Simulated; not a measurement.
# Zr2Br: from a guess to a relaxed structure

Aim: relax a trial structure of Zr2Br and see where it ends.

Computed with an electronic-structure code (DFT PBE, scalar-relativistic, plane waves, PAW, unless a step's input says otherwise).

### 1 The starting structure

It takes space group Fm-3m (No. 225, cubic). The conventional cell has a = 6.563 Å, b = 6.563 Å, c = 6.563 Å, α = 90.00°, β = 90.00°, γ = 90.00°. Zr (site symmetry -43m) has 4 Br at 2.84 Å as nearest neighbours. Br (site symmetry m-3m) has 8 Zr at 2.84 Å as nearest neighbours.

Coordinates:

```
CELL_PARAMETERS angstrom
0.00000 3.28159 3.28159
3.28159 0.00000 3.28159
3.28159 3.28159 0.00000
ATOMIC_POSITIONS crystal
Zr 0.75000 0.75000 0.75000
Zr 0.25000 0.25000 0.25000
Br 0.50000 0.50000 0.50000
```

Recipe of the guess: random cell by space group and Wyckoff sites (Fm-3m, No. 225). Its size is a rough estimate.

### 2 The guess as it stands, on a coarse mesh

Input file input.yaml:

```yaml
crystal:
  lattice:
    - [0.0, 3.28159456, 3.28159456]
    - [3.28159456, 0.0, 3.28159456]
    - [3.28159456, 3.28159456, 0.0]
  atoms:
    - { symbol: Zr, position: [0.75, 0.75, 0.75] }
    - { symbol: Zr, position: [0.25, 0.25, 0.25] }
    - { symbol: Br, position: [0.5, 0.5, 0.5] }
basis:
  ecutwfc: 420
kpoints:
  mp_grid: { grid: [4, 4, 4] }
hamiltonian:
  xc: pbe
scf:
  occupations: { method: gaussian, width: 0.1 }
  lower_state_search: "off"
output:
  forces: true
  stress: true
  eigenvalues: true
```

Started as:

```sh
> dft run input.yaml --threads 1 --pin off --max-ram 2560MiB --backend cpu --events-out ev --progress --plain --runs-dir out
```

Output (excerpt; [...] marks lines left out):

```text
[...]
SCF converged after 6 iterations
Free energy (F): -11149.927935 eV
[...]
E sigma→0 (E₀):  -11149.922043 eV
Entropy (-TS):   -0.011785 eV (-3.928 meV/atom)
Fermi energy:    12.644813 eV
[...]
--- Forces (eV/Å), atoms counted from 1 ---
  atom   1  Zr     0.00000000     0.00000000     0.00000000
  atom   2  Zr    -0.00000000    -0.00000000     0.00000000
  atom   3  Br     0.00000000    -0.00000000     0.00000000
[...]
--- Stress (GPa, compression-positive) ---
       -1.029118       0.000000       0.000000
       -0.000000      -1.029118       0.000000
        0.000000       0.000000      -1.029118
  P = ⅓ Tr σ = -1.0291 GPa (-10.291 kbar)
--- Band table (eV; the first three rows and the last of 8) ---
  k-point 0: bands = ["-36.8959", "-36.7876", "-15.0691", "-15.0691", "-15.0691", "-14.7519", "-14.7519", "-14.7519", "-5.9735", "5.2603", "5.2603", "5.2603", "9.8522", "10.3868", "10.3868", "14.4615", "14.4615", "14.4615", "15.0604", "15.0604"]
[...]
```

Run time: 1.1 s. Hardware: 1 thread of Arm Neoverse V1, shared host; peak memory 0.3 GiB.

From the probe: pressure -1.0 GPa, largest force 0.00 eV/Å, gap on this mesh none (metal). A cheap, loose relaxation comes first.

### 3 Coarse relaxation

Changes to input.yaml since step 2:

```diff
@@ -22 +22,6 @@
   eigenvalues: true
+relax:
+  adjacent_minimum: "off"
+  f_tol: 0.04
+  max_steps: 70
+  cell: { stress_tol: 0.4 }
```

Started as:

```sh
> dft run input.yaml --threads 1 --pin off --max-ram 2560MiB --backend cpu --events-out ev --progress --plain --runs-dir out
```

Output:

```text
Warning: RAYON_NUM_THREADS=1 ignored (pool sized by the plan → 1); use --threads N
Engine: dft, aarch64-unknown-linux-gnu
Pseudopotentials: kind: paw
Pseudopotential: Zr, paw, valence charge 12, recommended cutoff 420 eV (normal), Zr.paw
Pseudopotential: Br, paw, valence charge 7, recommended cutoff 420 eV (normal), Br.paw
Functional definition: PBE
  parameter kappa = 0.804
  parameter beta = 0.06672455060314922
  exchange = pbe_x(kappa = kappa, mu = beta*pi^2/3)
  correlation = pbe_c(beta = beta)
Crystal: 3 atoms, lattice volume = 70.678 Å³
Basis set: ecut = 420 eV, 1411 PW (Γ), exchange–correlation on 64×64×64 points (8 copies of the dense FFT grid, shifted against one another)
Bands: 20, of which v1, the nominal top of the filled ones, is band 16 counted from 1 (15 counted from 0)
Symmetry: 48 space group operations
Space group: Fm-3m (ITA 225), of the structure as read, at distance tolerance 4.1e-5 Å
k-points: 8 of 64
Non-local potential: Zr, projectors of the file, l = 0: 3, l = 1: 2, l = 2: 2, l = 3: 2
Non-local potential: Br, projectors of the file, l = 0: 2, l = 1: 2, l = 2: 2
PAW form: soft (Blöchl's): semilocal exchange-correlation on the pseudo side does not see the compensation charge
PAW one-centre angular grid: Zr, 590 points (default); XC on 64 Gauss nodes
PAW one-centre angular grid: Br, 110 points (default); XC on 64 Gauss nodes
Initial density: superposition of atomic densities (neutral atoms: chi_scale 0, normalization atom), corrected by the library's trained network
Initial wavefunctions: pseudopotential atomic-orbital guess
Functional: x = pbe(κ = 0.804, μ = 0.2195149727645171), c = pbe(β = 0.06672455060314922)
SCF iter   1: F=—  HF=-11149.933663 eV  |F-HF|=—  |Δ(HF+E_count)|=         —  Δρ=4.06e-3  dr2=1.63e-2  ethr=1.77e-3  ⟨swp⟩=5.8  Hψ=711  notcnv=0
preconditioner: auto → Kerker (q_TF=auto, 2.378 Å⁻¹)  [metal: Δε(μ)=0.109 eV  Ē_g=5.139 eV  σ=0.100 eV  W_gap=0.47  n_scr=14 (ndim 8)  ℏωp=15.9 eV  f_vac=0.000  D(μ)=2.12/eV (n_scr^D=14)]
SCF iter   2: F=—  HF=-11149.928181 eV  |F-HF|=—  |Δ(HF+E_count)|=   5.48e-3  Δρ=2.13e-3  dr2=3.97e-3  ethr=5.25e-5  ⟨swp⟩=1.9  Hψ=277  notcnv=0
SCF iter   3: F=—  HF=-11149.927917 eV  |F-HF|=—  |Δ(HF+E_count)|=   2.64e-4  Δρ=4.00e-4  dr2=1.23e-4  ethr=1.28e-5  ⟨swp⟩=2.0  Hψ=208  notcnv=0
SCF iter   4: F=—  HF=-11149.927935 eV  |F-HF|=—  |Δ(HF+E_count)|=   1.82e-5  Δρ=1.15e-4  dr2=1.61e-5  ethr=3.97e-7  ⟨swp⟩=2.6  Hψ=236  notcnv=0
SCF iter   5: F=—  HF=-11149.927936 eV  |F-HF|=—  |Δ(HF+E_count)|=   5.50e-7  Δρ=3.04e-5  dr2=1.32e-6  ethr=5.19e-8  ⟨swp⟩=2.0  Hψ=179  notcnv=0
SCF iter   6: F=-11149.927935 eV  HF=-11149.927935 eV  |F-HF|=1.86e-8  |Δ(HF+E_count)|=   2.59e-7  Δρ=7.25e-6  dr2=6.12e-8  ethr=3.23e-10  ⟨swp⟩=5.8  Hψ=771  notcnv=0
SCF 1 converged in 6 iterations: F = -11149.927935 eV  dr2 = 6.12e-8
relax step   1: F+E_penalty+E_count = -11149.92793534 eV  Δ(F+E_penalty+E_count) = +0.000e0 eV  max|allowed force component| = 5.782e-19 eV/Å  Δτ_max = 0.0000 Å  P = -1.029 GPa  Ω = 70.678 Å³  (6 SCF iters, dr2 threshold 1.00e-7 eV, accepted)
Crystal: 3 atoms, lattice volume = 68.910 Å³
Basis set: ecut = 420 eV, 1363 PW (Γ), exchange–correlation on 64×64×64 points (8 copies of the dense FFT grid, shifted against one another)
Initial density: handed on by an earlier stage of this run
Initial wavefunctions: those handed on with the density
iter 1 solved again at ethr=1.25e-5 eV; its pass at ethr=3.10e-3 eV (dr2=3.89e-3 eV) is discarded
SCF iter   1: F=—  HF=-11149.930191 eV  |F-HF|=—  |Δ(HF+E_count)|=         —  Δρ=1.65e-3  dr2=4.08e-3  ethr=1.25e-5  ⟨swp⟩=2.0  Hψ=900  notcnv=0
preconditioner: auto → Kerker (q_TF=auto, 2.388 Å⁻¹)  [metal: Δε(μ)=0.086 eV  Ē_g=5.162 eV  σ=0.100 eV  W_gap=0.40  n_scr=14 (ndim 8)  ℏωp=16.1 eV  f_vac=0.000  D(μ)=2.75/eV (n_scr^D=14)]
SCF iter   2: F=—  HF=-11149.929234 eV  |F-HF|=—  |Δ(HF+E_count)|=   9.58e-4  Δρ=8.43e-4  dr2=1.04e-3  ethr=1.25e-5  ⟨swp⟩=1.9  Hψ=184  notcnv=0
SCF iter   3: F=—  HF=-11149.928903 eV  |F-HF|=—  |Δ(HF+E_count)|=   3.30e-4  Δρ=1.83e-4  dr2=1.89e-5  ethr=3.35e-6  ⟨swp⟩=2.0  Hψ=210  notcnv=0
SCF iter   4: F=—  HF=-11149.928898 eV  |F-HF|=—  |Δ(HF+E_count)|=   5.27e-6  Δρ=2.71e-5  dr2=3.64e-7  ethr=6.08e-8  ⟨swp⟩=2.2  Hψ=211  notcnv=0
SCF iter   5: F=-11149.928898 eV  HF=-11149.928898 eV  |F-HF|=3.84e-9  |Δ(HF+E_count)|=   9.65e-8  Δρ=3.77e-6  dr2=7.09e-9  ethr=9.68e-10  ⟨swp⟩=5.9  Hψ=718  notcnv=0
SCF 2 converged in 5 iterations: F = -11149.928898 eV  dr2 = 7.09e-9
relax step   2: F+E_penalty+E_count = -11149.92889797 eV  Δ(F+E_penalty+E_count) = -9.626e-4 eV  max|allowed force component| = 1.397e-17 eV/Å  Δτ_max = 0.0000 Å  P = +0.938 GPa  Ω = 68.910 Å³  energy of the carried Pulay correction = +2.136e-4 eV  (5 SCF iters, dr2 threshold 3.00e-7 eV, accepted)
Crystal: 3 atoms, lattice volume = 69.742 Å³
iter 1 solved again at ethr=2.96e-6 eV; its pass at ethr=3.10e-3 eV (dr2=9.18e-4 eV) is discarded
SCF iter   1: F=—  HF=-11149.931445 eV  |F-HF|=—  |Δ(HF+E_count)|=         —  Δρ=7.80e-4  dr2=9.31e-4  ethr=2.96e-6  ⟨swp⟩=2.1  Hψ=858  notcnv=0
preconditioner: auto → Kerker (q_TF=auto, 2.383 Å⁻¹)  [metal: Δε(μ)=0.097 eV  Ē_g=5.152 eV  σ=0.100 eV  W_gap=0.44  n_scr=14 (ndim 8)  ℏωp=16.0 eV  f_vac=0.000  D(μ)=2.39/eV (n_scr^D=14)]
SCF iter   2: F=—  HF=-11149.931224 eV  |F-HF|=—  |Δ(HF+E_count)|=   2.21e-4  Δρ=4.04e-4  dr2=2.42e-4  ethr=2.96e-6  ⟨swp⟩=1.9  Hψ=184  notcnv=0
SCF iter   3: F=—  HF=-11149.931151 eV  |F-HF|=—  |Δ(HF+E_count)|=   7.30e-5  Δρ=8.66e-5  dr2=4.04e-6  ethr=7.79e-7  ⟨swp⟩=2.0  Hψ=210  notcnv=0
SCF iter   4: F=-11149.931151 eV  HF=-11149.931151 eV  |F-HF|=5.54e-9  |Δ(HF+E_count)|=   1.30e-7  Δρ=1.33e-5  dr2=1.16e-7  ethr=9.68e-10  ⟨swp⟩=7.0  Hψ=813  notcnv=0
SCF 3 converged in 4 iterations: F = -11149.931151 eV  dr2 = 1.16e-7
relax step   3: F+E_penalty+E_count = -11149.93115070 eV  Δ(F+E_penalty+E_count) = -2.253e-3 eV  max|allowed force component| = 1.282e-17 eV/Å  Δτ_max = 0.0000 Å  P = -0.021 GPa  Ω = 69.742 Å³  energy of the carried Pulay correction = +1.125e-4 eV  (4 SCF iters, dr2 threshold 3.00e-7 eV, accepted)
Initial wavefunctions: pseudopotential atomic-orbital guess (no wavefunctions were taken with the density)
iter 1 solved again at ethr=7.82e-8 eV; its pass at ethr=3.10e-3 eV (dr2=2.43e-5 eV) is discarded
SCF iter   1: F=—  HF=-11149.931058 eV  |F-HF|=—  |Δ(HF+E_count)|=         —  Δρ=1.53e-5  dr2=1.17e-7  ethr=7.82e-8  ⟨swp⟩=4.1  Hψ=1302  notcnv=0
preconditioner: auto → Kerker (q_TF=auto, 2.383 Å⁻¹)  [metal: Δε(μ)=0.095 eV  Ē_g=5.141 eV  σ=0.100 eV  W_gap=0.43  n_scr=14 (ndim 8)  ℏωp=16.0 eV  f_vac=0.000  D(μ)=2.47/eV (n_scr^D=14)]
SCF iter   2: F=—  HF=-11149.931061 eV  |F-HF|=—  |Δ(HF+E_count)|=   3.61e-6  Δρ=9.65e-6  dr2=4.96e-8  ethr=3.77e-10  ⟨swp⟩=2.1  Hψ=243  notcnv=0
SCF iter   3: F=-11149.931061 eV  HF=-11149.931061 eV  |F-HF|=1.31e-10  |Δ(HF+E_count)|=   1.65e-8  Δρ=1.29e-6  dr2=9.22e-10  ethr=6.19e-12  ⟨swp⟩=4.8  Hψ=746  notcnv=0
SCF 4 converged in 3 iterations: F = -11149.931061 eV  dr2 = 9.22e-10
relax step   4: F+E_penalty+E_count = -11149.93106115 eV  Δ(F+E_penalty+E_count) = +8.955e-5 eV  max|allowed force component| = 8.674e-18 eV/Å  Δτ_max = 0.0000 Å  P = -0.021 GPa  Ω = 69.742 Å³  stress off target by 2.13e-2 GPa  SCF on the basis re-selected at this cell (its energy is not comparable with the rows above)  (3 SCF iters)
basis re-selected at this cell: Δ(F+E_penalty+E_count) = +8.955e-5 eV, ΔP = -0.000 GPa vs the last step (what re-selecting the basis moved, of the pressure what is left beyond the Pulay correction that the steps carried, after the strain that the cell walked since its last selection, with what the two solves' SCF thresholds leave and, on support functions, any second-order correction that the steps lacked; it is no measure of the basis error at this ecutwfc). This SCF's stress stands 2.13e-2 GPa from its target on what of the cell is left free (relax.cell.stress_tol is 4.00e-1 GPa) and its largest allowed force component is 8.67e-18 eV/Å (relax.f_tol is 4.00e-2 eV/Å): within both
SCF converged after 3 iterations
Free energy (F): -11149.931061 eV
Harris-Foulkes:  -11149.931061 eV  (|F-HF|=1.31e-10)
Internal energy: -11149.918722 eV  (E = F + TS)
E sigma→0 (E₀):  -11149.924892 eV
Entropy (-TS):   -0.012339 eV (-4.113 meV/atom)
Fermi energy:    12.856008 eV
--- Per-component energies (eV) ---
  E_band       = -219.741879
  E_kinetic    = 800.946253
  E_local      = -1596.148405  (includes V_loc(G=0)·N_el)
  E_nonlocal   = 233.121889
  E_hartree    = 500.494987
  E_xc         = -587.245766
  E_vxc        = -485.170298  (∫ρ·V_xc dr)
  E_paw        = -8155.837038  (= ΣΔE_a)
  E_vpaw       = -173.481461  (= ΣTr[D̂ρ^β])
  E_aug_tail   = 0.000050  (compensation charges beyond the density's cutoff)
  E_ewald      = -2345.250693
  E_smearing   = -0.012339  (= −TS)
  E_closure    = 0.000000  (closes the sum)
  Σ components = -11149.931061   (vs F -11149.931061, Δ=0.00e0)
--- Forces (eV/Å), atoms counted from 1 ---
  atom   1  Zr     0.00000000    -0.00000000    -0.00000000
  atom   2  Zr    -0.00000000     0.00000000     0.00000000
  atom   3  Br     0.00000000    -0.00000000     0.00000000
  max |Σ_I F_I| component: 4.63e-18 eV/Å
--- Stress (GPa, compression-positive) ---
       -0.021279      -0.000000      -0.000000
       -0.000000      -0.021279      -0.000000
       -0.000000      -0.000000      -0.021279
  P = ⅓ Tr σ = -0.0213 GPa (-0.213 kbar)
--- Band table (eV; the first three rows and the last of 8) ---
  k-point 0: bands = ["-36.6671", "-36.5523", "-14.8504", "-14.8504", "-14.8504", "-14.5194", "-14.5194", "-14.5194", "-5.8255", "5.3970", "5.3970", "5.3970", "10.0705", "10.5477", "10.5477", "14.7065", "14.7065", "14.7065", "15.2998", "15.2998"]
  k-point 1: bands = ["-36.6498", "-36.5687", "-14.8218", "-14.8065", "-14.8065", "-14.5978", "-14.5723", "-14.5723", "-5.7064", "5.2539", "5.5598", "5.5598", "11.0452", "11.0452", "11.4173", "13.1143", "13.8410", "13.8410", "14.9898", "14.9898"]
  k-point 2: bands = ["-36.6088", "-36.6088", "-14.7610", "-14.7067", "-14.7010", "-14.7010", "-14.6868", "-14.6868", "-5.5915", "5.2614", "5.7356", "5.7356", "12.0022", "12.0638", "12.0638", "12.7414", "13.2030", "13.2030", "13.3197", "13.3197"]
  k-point 7: bands = ["-36.6083", "-36.6083", "-15.0033", "-14.9485", "-14.7007", "-14.7007", "-14.4543", "-14.4495", "-5.5301", "5.4195", "5.4195", "6.0227", "10.6101", "11.5279", "11.5279", "13.2802", "13.3016", "13.3016", "14.1604", "15.0136"]
--- Relaxed structure (3 steps of the walk, 3 accepted, 1 SCFs on fresh bases) ---
  F+E_penalty+E_count = -11149.93106115 eV   max|allowed force component| = 8.674e-18 eV/Å   (the final SCF, on the basis selected at the relaxed cell)
  cell:  # Å, volume = 69.7417 Å³
    - [2.675070317270185e-34, 3.2670378712926857, 3.2670378712926857]
    - [3.2670378712926857, -1.0190744065791185e-34, 3.2670378712926857]
    - [3.2670378712926857, 3.2670378712926857, 4.713219130428421e-34]
  atoms:
    - { symbol: Zr, position: [0.75, 0.75, 0.75] }
    - { symbol: Zr, position: [0.25, 0.25, 0.25] }
    - { symbol: Br, position: [0.5, 0.5, 0.5] }
```

It took 4.3 s on 1 thread of Arm Neoverse V1, shared host; peak memory 0.31 GiB.

The steps of the relaxation:

```
step  E - E(step 1) (eV/cell)  largest force component (eV/Å)  pressure (GPa)  volume (Å³)
   1                   0.0000                          0.0000           -1.03        70.68
   2                  -0.0010                          0.0000            0.94        68.91
   3                  -0.0032                          0.0000           -0.02        69.74
   4                  -0.0031                          0.0000           -0.02        69.74
```

Step 1 is the start. Step 4 repeats the geometry before it on a plane-wave basis chosen anew for that cell, so its energy need not be comparable with the rows above.

Lengths and angles in the start's conventional setting:

|  | before | after | change |
| --- | --- | --- | --- |
| a (Å) | 6.563 | 6.534 | -0.4 % |
| b (Å) | 6.563 | 6.534 | -0.4 % |
| c (Å) | 6.563 | 6.534 | -0.4 % |
| volume (Å³/atom) | 23.56 | 23.25 | -1.3 % |
| shortest distance (Å) | 2.842 | 2.829 | -0.4 % |
| space group (0.01 Å) | Fm-3m | Fm-3m | same |

The run keeps the 48 symmetry operations of the start, so it could not have lowered the symmetry.

### 4 Spin check on a coarse mesh

Input file input.yaml:

```yaml
crystal:
  lattice:
    - [0.0, 3.2670378713, 3.2670378713]
    - [3.2670378713, 0.0, 3.2670378713]
    - [3.2670378713, 3.2670378713, 0.0]
  atoms:
    - { symbol: Zr, position: [0.75, 0.75, 0.75], spin: 1.0 }
    - { symbol: Zr, position: [0.25, 0.25, 0.25], spin: 1.0 }
    - { symbol: Br, position: [0.5, 0.5, 0.5] }
basis:
  ecutwfc: 420
kpoints:
  mp_grid: { grid: [4, 4, 4] }
hamiltonian:
  xc: pbe
scf:
  occupations: { method: gaussian, width: 0.1 }
  lower_state_search: "off"
output:
  forces: true
  stress: true
  eigenvalues: true
  populations: true
magnetization:
  spin_polarized: true
```

Started as:

```sh
> dft run input.yaml --threads 1 --pin off --max-ram 2560MiB --backend cpu --events-out ev --progress --plain --runs-dir out
```

Output (excerpt; [...] marks lines left out):

```text
[...]
SCF converged after 16 iterations
Magnetization: -0.0000 μB (15.5000 up, 15.5000 down)
Absolute magnetization: 0.0000 μB (∫|ρ↑−ρ↓|, with the PAW one-centre terms)
Spin contamination: 0.0000 ħ² per cell (⟨S²⟩ above its minimum at these occupations)
Per-site moments (μB) at R_I (Å): [(-2.932791799706032e-6, 1.1671018390645496), (-2.9327917998214497e-6, 1.1671018390645496), (1.2006308798013526e-6, 1.1671018390645496)]
Free energy (F): -11149.931061 eV
[...]
E sigma→0 (E₀):  -11149.924892 eV
Entropy (-TS):   -0.012339 eV (-4.113 meV/atom)
Fermi energy:    12.856010 eV
[...]
--- Forces (eV/Å), atoms counted from 1 ---
  atom   1  Zr    -0.00000000     0.00000000    -0.00000000
  atom   2  Zr     0.00000000    -0.00000000    -0.00000000
  atom   3  Br     0.00000000    -0.00000000     0.00000000
[...]
--- Stress (GPa, compression-positive) ---
       -0.021280      -0.000000      -0.000000
       -0.000000      -0.021280      -0.000000
       -0.000000       0.000000      -0.021280
  P = ⅓ Tr σ = -0.0213 GPa (-0.213 kbar)
--- Band table (eV; the first three rows and the last of 16) ---
  k-point 0 ↑: bands = ["-36.6671", "-36.5523", "-14.8504", "-14.8504", "-14.8504", "-14.5194", "-14.5194", "-14.5194", "-5.8255", "5.3970", "5.3970", "5.3970", "10.0705", "10.5477", "10.5477", "14.7065", "14.7065", "14.7065", "15.2999", "15.2999", "15.2999"]
[...]
--- Löwdin populations: 3 sites ---
  site symbol       q [e]    m [muB]
     0     Zr     12.0079    -0.0000
     1     Zr     12.0079    -0.0000
     2     Br      6.6919     0.0000
  spilling = 0.009430 (of n_electrons = 31.000000)
```

Wall time 4.1 s (1 thread of Arm Neoverse V1, shared host); peak memory 0.31 GiB.

Site by site:

```tsv
atom	Löwdin electrons
Zr1	12.01
Zr2	12.01
Br3	6.69
```

The Löwdin counts miss 0.29 of the 31 electrons, which the atomic orbitals do not span, so they are no charges.

The same cell is solved with trial moments on Zr. The largest site moment that stays is 0.00 μB and the cell's total 0.00 μB. The workflow keeps spin only above 0.25 μB on a site, so the next run goes without spin.

(Continued in part 2 of 2.)
